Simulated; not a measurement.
**AsRu: one candidate structure**

Aim: relax AsRu from this start, CrB type (Cmcm, No. 63), and see where it ends.

Program: an electronic-structure code. Level of theory: DFT PBE, scalar-relativistic, plane waves, PAW. These are calculated values, not measurements.

1 further run of the same task is left out (it didn't finish).

## (1) Starting point

Symmetry: Cmcm, No. 63, orthorhombic system. Conventional cell: a = 3.588 Å, b = 9.467 Å, c = 3.564 Å, α = 90.00°, β = 90.00°, γ = 90.00°. As (site symmetry m2m) is surrounded by 7 Ru at 2.58 to 2.88 Å. Ru (site symmetry m2m) has 2 Ru at 2.02 Å and 7 As at 2.58 to 2.88 Å as nearest neighbours.

Coordinates:

```cif
data_structure
_symmetry_space_group_name_H-M 'Cmcm'
_symmetry_Int_Tables_number 63
_cell_length_a 3.5879
_cell_length_b 9.4666
_cell_length_c 3.5636
_cell_angle_alpha 90.000
_cell_angle_beta 90.000
_cell_angle_gamma 90.000
_cell_volume 121.04
loop_
_atom_site_label
_atom_site_type_symbol
_atom_site_symmetry_multiplicity
_atom_site_Wyckoff_symbol
_atom_site_fract_x
_atom_site_fract_y
_atom_site_fract_z
_atom_site_occupancy
As1 As 4 c 0.00000 0.14600 0.25000 1
Ru1 Ru 4 c 0.00000 0.45000 0.25000 1
```

## (2) Quick check of gap, pressure and forces

Contents of input.yaml:

```yaml
crystal:
  lattice:
    - [1.7939269299, -4.7333004467, 0.0]
    - [1.7939269299, 4.7333004467, 0.0]
    - [0.0, 0.0, 3.5636116039]
  atoms:
    - { symbol: As, position: [0.854, 0.146, 0.75] }
    - { symbol: As, position: [0.146, 0.854, 0.25] }
    - { symbol: Ru, position: [0.55, 0.45, 0.75] }
    - { symbol: Ru, position: [0.45, 0.55, 0.25] }
basis:
  ecutwfc: 420
kpoints:
  mp_grid: { grid: [6, 6, 6] }
hamiltonian:
  xc: pbe
scf:
  occupations: { method: gaussian, width: 0.1 }
  lower_state_search: "off"
output:
  forces: true
  stress: true
  eigenvalues: true
```

Started as:

```sh
dft run input.yaml --threads 1 --pin off --max-ram 2560MiB --backend cpu --events-out ev --progress --plain --runs-dir out
```

Output, cut to the lines that bear on the results:

```text
Warning: RAYON_NUM_THREADS=1 ignored (pool sized by the plan → 1); use --threads N
[...]
Pseudopotentials: kind: paw
Pseudopotential: As, paw, valence charge 15, recommended cutoff 420 eV (normal), As.paw
Pseudopotential: Ru, paw, valence charge 16, recommended cutoff 420 eV (normal), Ru.paw
Functional definition: PBE
[...]
Crystal: 4 atoms, lattice volume = 60.519 Å³
Basis set: ecut = 420 eV, 1177 PW (Γ), exchange–correlation on 72×72×48 points (8 copies of the dense FFT grid, shifted against one another)
Bands: 38, of which v1, the nominal top of the filled ones, is band 31 counted from 1 (30 counted from 0)
Symmetry: 8 space group operations
Space group: Cmcm (ITA 63), of the structure as read, at distance tolerance 3.9e-5 Å
k-points: 52 of 216
[...]
SCF iter   1: F=—  HF=-21464.522697 eV  |F-HF|=—  |Δ(HF+E_count)|=         —  Δρ=1.41e-2  dr2=3.83e-2  ethr=1.77e-3  ⟨swp⟩=5.3  Hψ=7356  notcnv=0
[...]
SCF iter   7: F=-21464.516363 eV  HF=-21464.516363 eV  |F-HF|=1.48e-9  |Δ(HF+E_count)|=   3.15e-8  Δρ=9.60e-6  dr2=4.41e-8  ethr=1.61e-10  ⟨swp⟩=8.1  Hψ=8292  notcnv=0
[...]
SCF converged after 7 iterations
Free energy (F): -21464.516363 eV
[...]
E sigma→0 (E₀):  -21464.508703 eV
Entropy (-TS):   -0.015321 eV (-3.830 meV/atom)
Fermi energy:    19.019241 eV
[...]
--- Forces (eV/Å), atoms counted from 1 ---
  atom   1  As     0.00000000     1.68552074     0.00000000
  atom   2  As     0.00000000    -1.68552074     0.00000000
  atom   3  Ru     0.00000000   -11.49612538     0.00000000
  atom   4  Ru     0.00000000    11.49612538     0.00000000
[...]
--- Stress (GPa, compression-positive) ---
       26.574201       0.000000       0.000000
        0.000000      37.122800       0.000000
        0.000000       0.000000     103.442237
  P = ⅓ Tr σ = 55.7131 GPa (557.131 kbar)
--- Band table (eV; the first three rows and the last of 52) ---
[...]
```

Run time: 5.7 s. Hardware: 1 thread of Arm Neoverse V2, shared host; peak memory 0.38 GiB.

From the probe: pressure 55.7 GPa, largest force 11.50 eV/Å, gap on this mesh none (metal). With stress or forces this large, a rough relaxation on a coarse mesh goes ahead of the careful one.

## (3) Coarse relaxation

Changes to input.yaml since step 2:

```diff
@@ -23 +23,6 @@
   eigenvalues: true
+relax:
+  adjacent_minimum: "off"
+  f_tol: 0.04
+  max_steps: 70
+  cell: { stress_tol: 0.4 }
```

Started as:

```sh
dft run input.yaml --threads 1 --pin off --max-ram 2560MiB --backend cpu --events-out ev --progress --plain --runs-dir out
```

Output:

```text
Warning: RAYON_NUM_THREADS=1 ignored (pool sized by the plan → 1); use --threads N
Engine: dft, aarch64-unknown-linux-gnu
[... 4 set-up lines as earlier in the session ...]
  parameter kappa = 0.804
  parameter beta = 0.06672455060314922
  exchange = pbe_x(kappa = kappa, mu = beta*pi^2/3)
  correlation = pbe_c(beta = beta)
Crystal: 4 atoms, lattice volume = 60.519 Å³
Basis set: ecut = 420 eV, 1177 PW (Γ), exchange–correlation on 72×72×48 points (8 copies of the dense FFT grid, shifted against one another)
Bands: 38, of which v1, the nominal top of the filled ones, is band 31 counted from 1 (30 counted from 0)
[... 2 set-up lines as earlier in the session ...]
k-points: 52 of 216
Non-local potential: As, projectors of the file, l = 0: 2, l = 1: 2, l = 2: 3, l = 3: 1
Non-local potential: Ru, projectors of the file, l = 0: 3, l = 1: 2, l = 2: 2, l = 3: 1
PAW form: soft (Blöchl's): semilocal exchange-correlation on the pseudo side does not see the compensation charge
PAW one-centre angular grid: As, 590 points (default); XC on 64 Gauss nodes
PAW one-centre angular grid: Ru, 590 points (default); XC on 64 Gauss nodes
Initial density: superposition of atomic densities (neutral atoms: chi_scale 0, normalization atom), corrected by the library's trained network
Initial wavefunctions: pseudopotential atomic-orbital guess
Functional: x = pbe(κ = 0.804, μ = 0.2195149727645171), c = pbe(β = 0.06672455060314922)
SCF iter   1: F=—  HF=-21464.522697 eV  |F-HF|=—  |Δ(HF+E_count)|=         —  Δρ=1.41e-2  dr2=3.83e-2  ethr=1.77e-3  ⟨swp⟩=5.3  Hψ=7352  notcnv=0
preconditioner: auto → Kerker (q_TF=auto, 2.739 Å⁻¹)  [metal: Δε(μ)=0.040 eV  Ē_g=8.443 eV  σ=0.100 eV  W_gap=0.22  n_scr=26 (ndim 8)  ℏωp=24.3 eV  f_vac=0.000  D(μ)=3.06/eV (n_scr^D=26)]
SCF iter   2: F=—  HF=-21464.519970 eV  |F-HF|=—  |Δ(HF+E_count)|=   2.73e-3  Δρ=7.71e-3  dr2=1.21e-2  ethr=6.18e-5  ⟨swp⟩=1.2  Hψ=2402  notcnv=0
SCF iter   3: F=—  HF=-21464.516411 eV  |F-HF|=—  |Δ(HF+E_count)|=   3.56e-3  Δρ=8.10e-4  dr2=3.05e-4  ethr=1.95e-5  ⟨swp⟩=2.3  Hψ=3357  notcnv=0
SCF iter   4: F=—  HF=-21464.516397 eV  |F-HF|=—  |Δ(HF+E_count)|=   1.35e-5  Δρ=2.38e-4  dr2=3.49e-5  ethr=4.92e-7  ⟨swp⟩=2.0  Hψ=3074  notcnv=0
SCF iter   5: F=—  HF=-21464.516363 eV  |F-HF|=—  |Δ(HF+E_count)|=   3.39e-5  Δρ=1.23e-4  dr2=7.82e-6  ethr=5.63e-8  ⟨swp⟩=2.0  Hψ=3132  notcnv=0
SCF iter   6: F=—  HF=-21464.516363 eV  |F-HF|=—  |Δ(HF+E_count)|=   2.03e-7  Δρ=3.39e-5  dr2=5.76e-7  ethr=1.26e-8  ⟨swp⟩=3.0  Hψ=3648  notcnv=0
SCF iter   7: F=-21464.516363 eV  HF=-21464.516363 eV  |F-HF|=1.48e-9  |Δ(HF+E_count)|=   3.15e-8  Δρ=9.60e-6  dr2=4.40e-8  ethr=1.61e-10  ⟨swp⟩=8.1  Hψ=8292  notcnv=0
SCF 1 converged in 7 iterations: F = -21464.516363 eV  dr2 = 4.40e-8
relax step   1: F+E_penalty+E_count = -21464.51636325 eV  Δ(F+E_penalty+E_count) = +0.000e0 eV  max|allowed force component| = 1.150e1 eV/Å  Δτ_max = 0.0000 Å  P = +55.713 GPa  Ω = 60.519 Å³  (7 SCF iters, dr2 threshold 1.00e-7 eV, accepted)
Crystal: 4 atoms, lattice volume = 65.038 Å³
Basis set: ecut = 420 eV, 1283 PW (Γ), exchange–correlation on 72×72×48 points (8 copies of the dense FFT grid, shifted against one another)
Initial density: handed on by an earlier stage of this run
Initial wavefunctions: those handed on with the density
iter 1 solved again at ethr=1.85e-4 eV; its pass at ethr=3.10e-3 eV (dr2=1.15e-1 eV) is discarded
SCF iter   1: F=—  HF=-21468.120978 eV  |F-HF|=—  |Δ(HF+E_count)|=         —  Δρ=2.05e-2  dr2=1.13e-1  ethr=1.85e-4  ⟨swp⟩=1.6  Hψ=10129  notcnv=0
preconditioner: auto → Kerker (q_TF=auto, 2.707 Å⁻¹)  [metal: Δε(μ)=0.042 eV  Ē_g=7.554 eV  σ=0.100 eV  W_gap=0.23  n_scr=26 (ndim 8)  ℏωp=23.5 eV  f_vac=0.000  D(μ)=3.43/eV (n_scr^D=26)]
SCF iter   2: F=—  HF=-21468.119495 eV  |F-HF|=—  |Δ(HF+E_count)|=   1.48e-3  Δρ=1.09e-2  dr2=3.99e-2  ethr=1.83e-4  ⟨swp⟩=1.0  Hψ=1976  notcnv=0
SCF iter   3: F=—  HF=-21468.118098 eV  |F-HF|=—  |Δ(HF+E_count)|=   1.40e-3  Δρ=1.56e-3  dr2=2.91e-3  ethr=6.44e-5  ⟨swp⟩=2.7  Hψ=3364  notcnv=0
SCF iter   4: F=—  HF=-21468.117436 eV  |F-HF|=—  |Δ(HF+E_count)|=   6.61e-4  Δρ=5.76e-4  dr2=5.38e-4  ethr=4.69e-6  ⟨swp⟩=2.0  Hψ=3135  notcnv=0
SCF iter   5: F=—  HF=-21468.117193 eV  |F-HF|=—  |Δ(HF+E_count)|=   2.43e-4  Δρ=3.41e-4  dr2=7.62e-5  ethr=8.67e-7  ⟨swp⟩=2.0  Hψ=3171  notcnv=0
SCF iter   6: F=—  HF=-21468.117032 eV  |F-HF|=—  |Δ(HF+E_count)|=   1.62e-4  Δρ=8.01e-5  dr2=5.08e-6  ethr=1.23e-7  ⟨swp⟩=2.2  Hψ=2597  notcnv=0
SCF iter   7: F=—  HF=-21468.117032 eV  |F-HF|=—  |Δ(HF+E_count)|=   7.50e-7  Δρ=2.69e-5  dr2=4.48e-7  ethr=8.19e-9  ⟨swp⟩=2.3  Hψ=2967  notcnv=0
SCF iter   8: F=-21468.117033 eV  HF=-21468.117033 eV  |F-HF|=1.70e-9  |Δ(HF+E_count)|=   1.23e-7  Δρ=7.86e-6  dr2=2.65e-8  ethr=6.45e-10  ⟨swp⟩=4.9  Hψ=7726  notcnv=0
SCF 2 converged in 8 iterations: F = -21468.117033 eV  dr2 = 2.65e-8
relax step   2: F+E_penalty+E_count = -21468.11703260 eV  Δ(F+E_penalty+E_count) = -3.601e0 eV  max|allowed force component| = 3.910e0 eV/Å  Δτ_max = 0.1633 Å  P = +9.069 GPa  Ω = 65.038 Å³  energy of the carried Pulay correction = -1.947e-3 eV  (8 SCF iters, dr2 threshold 4.00e-7 eV, accepted)
Crystal: 4 atoms, lattice volume = 63.229 Å³
Basis set: ecut = 420 eV, 1225 PW (Γ), exchange–correlation on 72×72×48 points (8 copies of the dense FFT grid, shifted against one another)
iter 1 solved again at ethr=1.63e-4 eV; its pass at ethr=3.10e-3 eV (dr2=1.01e-1 eV) is discarded
SCF iter   1: F=—  HF=-21468.902085 eV  |F-HF|=—  |Δ(HF+E_count)|=         —  Δρ=1.86e-2  dr2=1.01e-1  ethr=1.63e-4  ⟨swp⟩=1.0  Hψ=10286  notcnv=0
preconditioner: auto → Kerker (q_TF=auto, 2.719 Å⁻¹)  [metal: Δε(μ)=0.021 eV  Ē_g=7.576 eV  σ=0.100 eV  W_gap=0.12  n_scr=26 (ndim 8)  ℏωp=23.8 eV  f_vac=0.000  D(μ)=4.16/eV (n_scr^D=40)]
SCF iter   2: F=—  HF=-21468.897616 eV  |F-HF|=—  |Δ(HF+E_count)|=   4.47e-3  Δρ=1.01e-2  dr2=4.04e-2  ethr=1.63e-4  ⟨swp⟩=1.0  Hψ=1976  notcnv=0
SCF iter   3: F=—  HF=-21468.894620 eV  |F-HF|=—  |Δ(HF+E_count)|=   3.00e-3  Δρ=1.34e-3  dr2=2.44e-3  ethr=6.51e-5  ⟨swp⟩=2.3  Hψ=2915  notcnv=0
SCF iter   4: F=—  HF=-21468.894169 eV  |F-HF|=—  |Δ(HF+E_count)|=   4.51e-4  Δρ=4.00e-4  dr2=8.01e-5  ethr=3.94e-6  ⟨swp⟩=2.0  Hψ=2550  notcnv=0
SCF iter   5: F=—  HF=-21468.894069 eV  |F-HF|=—  |Δ(HF+E_count)|=   1.00e-4  Δρ=1.18e-4  dr2=1.71e-5  ethr=1.29e-7  ⟨swp⟩=2.2  Hψ=3442  notcnv=0
SCF iter   6: F=—  HF=-21468.894061 eV  |F-HF|=—  |Δ(HF+E_count)|=   7.62e-6  Δρ=6.17e-5  dr2=2.71e-6  ethr=2.76e-8  ⟨swp⟩=2.0  Hψ=3011  notcnv=0
SCF iter   7: F=-21468.894061 eV  HF=-21468.894061 eV  |F-HF|=1.22e-8  |Δ(HF+E_count)|=   6.01e-9  Δρ=2.30e-5  dr2=3.21e-7  ethr=6.45e-10  ⟨swp⟩=3.2  Hψ=8383  notcnv=0
SCF 3 converged in 7 iterations: F = -21468.894061 eV  dr2 = 3.21e-7
relax step   3: F+E_penalty+E_count = -21468.89406133 eV  Δ(F+E_penalty+E_count) = -7.770e-1 eV  max|allowed force component| = 1.354e0 eV/Å  Δτ_max = 0.1517 Å  P = +3.329 GPa  Ω = 63.229 Å³  energy of the carried Pulay correction = -1.184e-3 eV  (7 SCF iters, dr2 threshold 4.00e-7 eV, accepted)
[... from here on, the SCF cycles and remarks between the steps are left out ...]
relax step   4: F+E_penalty+E_count = -21469.21357865 eV  Δ(F+E_penalty+E_count) = -3.195e-1 eV  max|allowed force component| = 2.152e-1 eV/Å  Δτ_max = 0.1068 Å  P = +3.137 GPa  Ω = 61.762 Å³  energy of the carried Pulay correction = -5.500e-4 eV  (7 SCF iters, dr2 threshold 4.00e-7 eV, accepted)
relax step   5: F+E_penalty+E_count = -21469.45258658 eV  Δ(F+E_penalty+E_count) = -2.390e-1 eV  max|allowed force component| = 1.989e-1 eV/Å  Δτ_max = 0.0385 Å  P = +3.092 GPa  Ω = 61.176 Å³  energy of the carried Pulay correction = -2.919e-4 eV  (7 SCF iters, dr2 threshold 4.00e-7 eV, accepted)
relax step   6: F+E_penalty+E_count = -21469.52145780 eV  Δ(F+E_penalty+E_count) = -6.887e-2 eV  max|allowed force component| = 1.557e-1 eV/Å  Δτ_max = 0.0244 Å  P = +0.819 GPa  Ω = 61.267 Å³  energy of the carried Pulay correction = -3.321e-4 eV  (7 SCF iters, dr2 threshold 4.00e-7 eV, accepted)
relax step   7: F+E_penalty+E_count = -21469.56876955 eV  Δ(F+E_penalty+E_count) = -4.731e-2 eV  max|allowed force component| = 1.320e-1 eV/Å  Δτ_max = 0.0666 Å  P = -3.245 GPa  Ω = 62.174 Å³  energy of the carried Pulay correction = -7.294e-4 eV  (7 SCF iters, dr2 threshold 4.00e-7 eV, accepted)
relax step   8: F+E_penalty+E_count = -21469.57570220 eV  Δ(F+E_penalty+E_count) = -6.933e-3 eV  max|allowed force component| = 3.110e-1 eV/Å  Δτ_max = 0.0172 Å  P = +1.915 GPa  Ω = 60.246 Å³  energy of the carried Pulay correction = +1.220e-4 eV  (6 SCF iters, dr2 threshold 4.00e-7 eV, accepted)
relax step   9: F+E_penalty+E_count = -21469.58592598 eV  Δ(F+E_penalty+E_count) = -1.022e-2 eV  max|allowed force component| = 4.725e-2 eV/Å  Δτ_max = 0.0185 Å  P = -0.006 GPa  Ω = 60.888 Å³  energy of the carried Pulay correction = -1.645e-4 eV  (6 SCF iters, dr2 threshold 4.00e-7 eV, accepted)
relax step  10: F+E_penalty+E_count = -21469.58671958 eV  Δ(F+E_penalty+E_count) = -7.936e-4 eV  max|allowed force component| = 1.961e-2 eV/Å  Δτ_max = 0.0067 Å  P = +0.189 GPa  Ω = 60.739 Å³  energy of the carried Pulay correction = -9.842e-5 eV  (6 SCF iters, dr2 threshold 4.00e-7 eV, accepted)
relax step  11: F+E_penalty+E_count = -21469.59203786 eV  Δ(F+E_penalty+E_count) = -5.318e-3 eV  max|allowed force component| = 2.171e-2 eV/Å  Δτ_max = 0.0000 Å  P = +0.407 GPa  Ω = 60.739 Å³  stress off target by 6.59e-1 GPa  SCF on the basis re-selected at this cell (its energy is not comparable with the rows above)  (6 SCF iters)
relax step  12: F+E_penalty+E_count = -21469.59239350 eV  Δ(F+E_penalty+E_count) = -3.556e-4 eV  max|allowed force component| = 4.753e-3 eV/Å  Δτ_max = 0.0028 Å  P = -0.141 GPa  Ω = 60.888 Å³  energy of the carried Pulay correction = -4.470e-5 eV  (6 SCF iters, dr2 threshold 4.00e-7 eV, accepted)
iter 1 solved again at ethr=5.93e-8 eV; its pass at ethr=3.10e-3 eV (dr2=3.68e-5 eV) is discarded
SCF iter   1: F=—  HF=-21469.592407 eV  |F-HF|=—  |Δ(HF+E_count)|=         —  Δρ=1.34e-5  dr2=1.38e-8  ethr=5.93e-8  ⟨swp⟩=3.0  Hψ=12297  notcnv=0
preconditioner: auto → Kerker (q_TF=auto, 2.737 Å⁻¹)  [metal: Δε(μ)=0.005 eV  Ē_g=7.797 eV  σ=0.100 eV  W_gap=0.03  n_scr=22 (ndim 8)  ℏωp=24.3 eV  f_vac=0.000  D(μ)=2.42/eV (n_scr^D=14)]
SCF iter   2: F=—  HF=-21469.592443 eV  |F-HF|=—  |Δ(HF+E_count)|=   3.66e-5  Δρ=6.86e-6  dr2=4.35e-9  ethr=2.23e-11  ⟨swp⟩=2.2  Hψ=3619  notcnv=0
iter 3 did not close the SCF: its close was put off for the readings that it lacked (scf_convergence_deferred on its scf_iter line)
SCF iter   3: F=-21469.592443 eV  HF=-21469.592443 eV  |F-HF|=1.01e-9  |Δ(HF+E_count)|=   3.66e-8  Δρ=1.45e-6  dr2=5.81e-10  ethr=7.01e-12  ⟨swp⟩=2.3  Hψ=3619  notcnv=0
iter 4 did not close the SCF: its close was put off for the readings that it lacked (scf_convergence_deferred on its scf_iter line)
SCF iter   4: F=-21469.592443 eV  HF=-21469.592443 eV  |F-HF|=5.09e-11  |Δ(HF+E_count)|=   1.22e-9  Δρ=4.15e-7  dr2=1.44e-10  ethr=1.00e-12  ⟨swp⟩=2.1  Hψ=2577  notcnv=0
iter 5 did not close the SCF: its close was put off for the readings that it lacked (scf_convergence_deferred on its scf_iter line)
SCF iter   5: F=-21469.592443 eV  HF=-21469.592443 eV  |F-HF|=3.64e-12  |Δ(HF+E_count)|=  3.64e-12  Δρ=1.28e-7  dr2=1.47e-11  ethr=1.00e-12  ⟨swp⟩=1.0  Hψ=1976  notcnv=0
SCF iter   6: F=-21469.592443 eV  HF=-21469.592443 eV  |F-HF|=3.64e-12  |Δ(HF+E_count)|=  7.28e-12  Δρ=3.32e-8  dr2=6.86e-13  ethr=1.00e-12  ⟨swp⟩=1.2  Hψ=4174  notcnv=0
SCF 13 converged in 6 iterations: F = -21469.592443 eV  dr2 = 6.86e-13
relax step  13: F+E_penalty+E_count = -21469.59244327 eV  Δ(F+E_penalty+E_count) = -4.977e-5 eV  max|allowed force component| = 4.718e-3 eV/Å  Δτ_max = 0.0000 Å  P = -0.143 GPa  Ω = 60.888 Å³  stress off target by 2.50e-1 GPa  SCF on the basis re-selected at this cell (its energy is not comparable with the rows above)  (6 SCF iters)
basis re-selected at this cell: Δ(F+E_penalty+E_count) = -4.977e-5 eV, ΔP = -0.002 GPa vs the last step (what re-selecting the basis moved, of the pressure what is left beyond the Pulay correction that the steps carried, after the strain that the cell walked since its last selection, with what the two solves' SCF thresholds leave and, on support functions, any second-order correction that the steps lacked; it is no measure of the basis error at this ecutwfc). This SCF's stress stands 2.50e-1 GPa from its target on what of the cell is left free (relax.cell.stress_tol is 4.00e-1 GPa) and its largest allowed force component is 4.72e-3 eV/Å (relax.f_tol is 4.00e-2 eV/Å): within both
SCF converged after 6 iterations
Free energy (F): -21469.592443 eV
Harris-Foulkes:  -21469.592443 eV  (|F-HF|=3.64e-12)
Internal energy: -21469.580334 eV  (E = F + TS)
E sigma→0 (E₀):  -21469.586389 eV
Entropy (-TS):   -0.012109 eV (-3.027 meV/atom)
Fermi energy:    18.368503 eV
--- Per-component energies (eV) ---
  E_band       = -492.484233
  E_kinetic    = 1241.976307
  E_local      = -5394.722356  (includes V_loc(G=0)·N_el)
  E_nonlocal   = -647.326265
  E_hartree    = 2466.941822
  E_xc         = -540.561511
  E_vxc        = -638.625537  (∫ρ·V_xc dr)
  E_paw        = -10597.285430  (= ΣΔE_a)
  E_vpaw       = 12.330305  (= ΣTr[D̂ρ^β])
  E_aug_tail   = -0.000343  (compensation charges beyond the density's cutoff)
  E_ewald      = -7998.602558
  E_smearing   = -0.012109  (= −TS)
  E_closure    = 0.000000  (closes the sum)
  Σ components = -21469.592443   (vs F -21469.592443, Δ=0.00e0)
--- Forces (eV/Å), atoms counted from 1 ---
  atom   1  As     0.00000000     0.00344190    -0.00000000
  atom   2  As     0.00000000    -0.00344190     0.00000000
  atom   3  Ru     0.00000000    -0.00471802     0.00000000
  atom   4  Ru     0.00000000     0.00471802    -0.00000000
  max |Σ_I F_I| component: 0.00e0 eV/Å
--- Stress (GPa, compression-positive) ---
       -0.001398       0.000000       0.000000
        0.000000      -0.178915      -0.000000
        0.000000      -0.000000      -0.250030
  P = ⅓ Tr σ = -0.1434 GPa (-1.434 kbar)
--- Band table (eV; the first three rows and the last of 52) ---
  k-point 0: bands = ["-53.9881", "-53.9553", "-24.1588", "-24.0442", "-24.0065", "-23.9641", "-23.9326", "-23.8728", "-17.7748", "-17.7720", "-17.7527", "-17.7431", "-17.7335", "-17.7242", "-17.7067", "-17.6998", "-17.6937", "-17.6860", "4.1687", "6.8395", "12.4173", "13.6999", "14.8991", "14.9372", "16.3732", "16.8899", "16.9766", "16.9814", "17.4244", "17.5522", "17.7864", "17.9827", "18.1754", "20.5069", "21.6562", "21.9479", "23.9158", "24.1346"]
  k-point 1: bands = ["-53.9858", "-53.9574", "-24.1605", "-24.0726", "-23.9800", "-23.9624", "-23.9352", "-23.8756", "-17.7744", "-17.7719", "-17.7526", "-17.7441", "-17.7311", "-17.7229", "-17.7060", "-17.6986", "-17.6936", "-17.6879", "4.4178", "6.8639", "12.5990", "13.0814", "14.8476", "14.8943", "16.1491", "16.2109", "16.4832", "16.8531", "17.5269", "17.6482", "17.7515", "17.7651", "18.9071", "20.3458", "22.2173", "22.4193", "24.5383", "25.4963"]
  k-point 2: bands = ["-53.9796", "-53.9632", "-24.1592", "-24.1127", "-23.9576", "-23.9430", "-23.9419", "-23.8868", "-17.7733", "-17.7718", "-17.7517", "-17.7465", "-17.7259", "-17.7209", "-17.7035", "-17.6963", "-17.6938", "-17.6925", "5.1034", "6.6925", "12.4554", "13.0777", "14.1223", "14.5173", "15.7601", "15.9584", "16.0549", "16.1286", "17.0316", "17.2099", "17.9372", "18.0486", "20.0248", "20.6118", "22.9967", "23.7375", "25.7955", "26.9639"]
  k-point 51: bands = ["-53.9713", "-53.9713", "-24.1500", "-24.1500", "-23.9501", "-23.9501", "-23.9052", "-23.9052", "-17.7719", "-17.7719", "-17.7498", "-17.7498", "-17.7215", "-17.7215", "-17.6986", "-17.6986", "-17.6930", "-17.6930", "6.2823", "6.2823", "11.2728", "11.2728", "14.3569", "14.3569", "15.9910", "15.9910", "16.1811", "16.1811", "17.7098", "17.7098", "17.7285", "17.7285", "22.7238", "22.7238", "23.6592", "23.6592", "23.9073", "23.9073"]
--- Relaxed structure (11 steps of the walk, 11 accepted, 2 SCFs on fresh bases) ---
  F+E_penalty+E_count = -21469.59244327 eV   max|allowed force component| = 4.718e-3 eV/Å   (the final SCF, on the basis selected at the relaxed cell)
  cell:  # Å, volume = 60.8884 Å³
    - [1.5065744477291136, -5.157025371015807, 0.0]
    - [1.5065744477291136, 5.157025371015807, 0.0]
    - [0.0, 0.0, 3.918451403168336]
  atoms:
    - { symbol: As, position: [0.8435077004298116, 0.1564922995701884, 0.75] }
    - { symbol: As, position: [0.1564922995701884, 0.8435077004298116, 0.25] }
    - { symbol: Ru, position: [0.598325664360802, 0.40167433563919797, 0.75] }
    - { symbol: Ru, position: [0.40167433563919797, 0.598325664360802, 0.25] }
```

Run time: 78 s. Hardware: 1 thread of Arm Neoverse V2, shared host; peak memory 0.41 GiB.

The steps of the relaxation:

| step | energy from step 1 (eV/cell) | largest force component (eV/Å) | pressure (GPa) | volume (Å³) |
| --- | --- | --- | --- | --- |
| 1 | 0.0000 | 11.4961 | 55.71 | 60.52 |
| 2 | -3.6007 | 3.9103 | 9.07 | 65.04 |
| 3 | -4.3777 | 1.3542 | 3.33 | 63.23 |
| 4 | -4.6972 | 0.2152 | 3.14 | 61.76 |
| 5 | -4.9362 | 0.1989 | 3.09 | 61.18 |
| 6 | -5.0051 | 0.1557 | 0.82 | 61.27 |
| 7 | -5.0524 | 0.1320 | -3.25 | 62.17 |
| 8 | -5.0593 | 0.3110 | 1.91 | 60.25 |
| 9 | -5.0696 | 0.0473 | -0.01 | 60.89 |
| 10 | -5.0704 | 0.0196 | 0.19 | 60.74 |
| 11 | -5.0757 | 0.0217 | 0.41 | 60.74 |
| 12 | -5.0760 | 0.0048 | -0.14 | 60.89 |
| 13 | -5.0761 | 0.0047 | -0.14 | 60.89 |

Step 1 is the start. Steps 11, 13 each repeat the geometry before them on a plane-wave basis chosen anew, so the energy can jump there without any move.

Lengths and angles in the start's conventional setting:

|  | before | after | change |
| --- | --- | --- | --- |
| a (Å) | 3.588 | 3.013 | -16.0 % |
| b (Å) | 9.467 | 10.314 | +9.0 % |
| c (Å) | 3.564 | 3.918 | +10.0 % |
| volume (Å³/atom) | 15.13 | 15.22 | +0.6 % |
| shortest distance (Å) | 2.018 | 2.529 | +25.3 % |
| space group (0.01 Å) | Cmcm | Cmcm | same |

The run keeps the 8 symmetry operations of the start, so it could not have lowered the symmetry.

(Part 1 of 2 ends here.)
